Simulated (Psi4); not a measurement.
# CaCl (calcium monochloride): UPBE0/aug-pcseg-3 (density fitting, sweep point 4)

Aim: the vertical electron affinity of CaCl (calcium monochloride) at UPBE0/aug-pcseg-3 (density fitting, sweep point 4), from 2 runs. 

Program for the calculation: Psi4 1.11.

**1. The system as given**

CaCl: 2 atoms, total charge 0, spin state doublet. SMILES: `[Cl][Ca]`. The shape comes from GFN2-xTB, which is rough for such elements, and wasn't checked as a minimum.

Bond lengths: Cl1–Ca2 2.364 Å.

**2. The energy at UPBE0/aug-pcseg-3 (density fitting, sweep point 4)**

File input.dat:

```
memory 1600 mb

molecule {
  0 2
  Cl     0.000000     0.000000     0.000000
  Ca     0.000000     0.000000     2.364380
  symmetry c1
}

set {
  basis aug-pcseg-3
  reference uks
  puream true
  scf_type df
  dft_radial_points 99
  dft_spherical_points 590
  maxiter 150
}

e = energy('pbe0')
```

The run is started by

```console
$ psi4 -n 1 input.dat output.dat
```

output.dat, cut to the lines that bear on the results:

```text
[...]
  Running in c1 symmetry.
[...]
  Nuclear repulsion =   76.096165433559747
[...]
  Multiplicity = 2
[...]
  Nalpha       = 19
  Nbeta        = 18
[...]
    Number of basis functions: 154
[...]
   @DF-UKS iter   1: -1137.43912017203320   -3.26833e-01   3.11129e-03 ADIIS/DIIS
[...]
   @DF-UKS iter   9: -1137.56413322274784   -5.40019e-08   4.29024e-07 DIIS
[...]
   @S^2 Observed:                7.502171106E-01
[...]
    Orbital Energies [Eh]
    ---------------------
    Alpha Occupied:
       1A   -145.566580     2A   -101.621170     3A    -15.504471
       4A    -12.606307     5A    -12.606307     6A    -12.604462
       7A     -9.466425     8A     -7.194491     9A     -7.194024
      10A     -7.194024    11A     -1.841493    12A     -1.106524
      13A     -1.106072    14A     -1.106068    15A     -0.770017
      16A     -0.324275    17A     -0.304835    18A     -0.304834
      19A     -0.159849
    Alpha Virtual:
      20A     -0.048881    21A     -0.048873    22A     -0.039891
      23A     -0.028818    24A     -0.028818    25A      0.000927
[...]
  @DF-UKS Final Energy: -1137.56413322274784
   => Energetics <=
    Nuclear Repulsion Energy =             76.0961654335597473
    One-Electron Energy =               -1716.1926234115990155
    Two-Electron Energy =                 550.9116045528066934
    DFT Exchange-Correlation Energy =     -48.3792797975152595
    Empirical Dispersion Energy =           0.0000000000000000
    VV10 Nonlocal Energy =                  0.0000000000000000
    Total Energy =                      -1137.5641332227478415
[...]
 Multipole Moments:
 ------------------------------------------------------------------------------------
     Multipole            Electronic (a.u.)      Nuclear  (a.u.)        Total (a.u.)
 ------------------------------------------------------------------------------------
 L = 1.  Multiply by 2.5417464519 to convert [e a0] to [Debye]
 Dipole X            :         -0.0000101            0.0000000           -0.0000101
 Dipole Y            :          0.0000209            0.0000000            0.0000209
 Dipole Z            :          0.1950425            1.1933407            1.3883832
 Magnitude           :                                                    1.3883832
[...]
```

It took 13 s on 1 thread of Intel Xeon Platinum 8488C (Sapphire Rapids), shared host; peak memory 0.72 GiB.

**3. The singlet anion at the same level**

File cacl.dat:

```
memory 1600 mb

molecule {
  -1 1
  Cl     0.000000     0.000000     0.000000
  Ca     0.000000     0.000000     2.364380
  symmetry c1
}

set basis aug-pcseg-3
set puream true
set scf_type df
set dft_radial_points 99
set dft_spherical_points 590

energy('pbe0')
```

The run is started by

```console
$ psi4 cacl.dat cacl.out -n 1
```

cacl.out, cut to the lines that bear on the results:

```text
[...]
  Running in c1 symmetry.
[...]
  Nuclear repulsion =   76.096165433559747
[...]
  Multiplicity = 1
[...]
  Nalpha       = 19
  Nbeta        = 19
[...]
    Number of basis functions: 154
[...]
   @DF-RKS iter   1: -1137.35171599248656   -2.39429e-01   3.78601e-03 DIIS/ADIIS
[...]
   @DF-RKS iter   9: -1137.60178291456896   -1.65948e-07   6.32751e-07 DIIS
[...]
    Orbital Energies [Eh]
    ---------------------
    Doubly Occupied:
       1A   -145.390210     2A   -101.479928     3A    -15.329218
       4A    -12.431264     5A    -12.431264     6A    -12.428846
       7A     -9.325720     8A     -7.053449     9A     -7.053412
      10A     -7.053412    11A     -1.665501    12A     -0.931516
      13A     -0.929880    14A     -0.929880    15A     -0.630108
      16A     -0.183204    17A     -0.166584    18A     -0.166584
      19A      0.004961
[...]
  @DF-RKS Final Energy: -1137.60178291456896
   => Energetics <=
    Nuclear Repulsion Energy =             76.0961654335597473
    One-Electron Energy =               -1722.0351775181125049
    Two-Electron Energy =                 556.8015159165125851
    DFT Exchange-Correlation Energy =     -48.4642867465288134
    Empirical Dispersion Energy =           0.0000000000000000
    VV10 Nonlocal Energy =                  0.0000000000000000
    Total Energy =                      -1137.6017829145691849
[...]
 Multipole Moments:
 ------------------------------------------------------------------------------------
     Multipole            Electronic (a.u.)      Nuclear  (a.u.)        Total (a.u.)
 ------------------------------------------------------------------------------------
 L = 1.  Multiply by 2.5417464519 to convert [e a0] to [Debye]
 Dipole X            :          0.0000067            0.0000000            0.0000067
 Dipole Y            :         -0.0000141            0.0000000           -0.0000141
 Dipole Z            :         -3.1750813            1.1933407           -1.9817406
 Magnitude           :                                                    1.9817406
[...]
```

Run time: 8.1 s. Hardware: 1 thread of Intel Xeon Platinum 8488C (Sapphire Rapids), shared host; peak memory 0.72 GiB.

**4. Summary of results**

Level: UPBE0/aug-pcseg-3 (density fitting, sweep point 4).

| quantity | value |
| --- | --- |
| doublet CaCl: total energy | -1137.56413 Eh |
| doublet CaCl: dipole moment | 3.53 D |
| doublet CaCl: HOMO energy (highest over α and β) | -4.35 eV |
| doublet CaCl: LUMO energy (lowest over α and β) | -2.07 eV |
| doublet CaCl: ⟨S²⟩ | 0.750 |
| singlet anion: total energy | -1137.60178 Eh |
| singlet anion: HOMO energy | 0.14 eV |
| singlet anion: LUMO energy | 2.00 eV |
| singlet anion: HOMO–LUMO gap | 1.86 eV |
| vertical electron affinity (to the singlet anion) | 1.025 eV |

**Reading.** At fixed nuclei the extra electron is bound by 1.02 eV (24 kcal/mol). The HOMO of this anion lies above zero, so its frontier levels hang on the basis. 
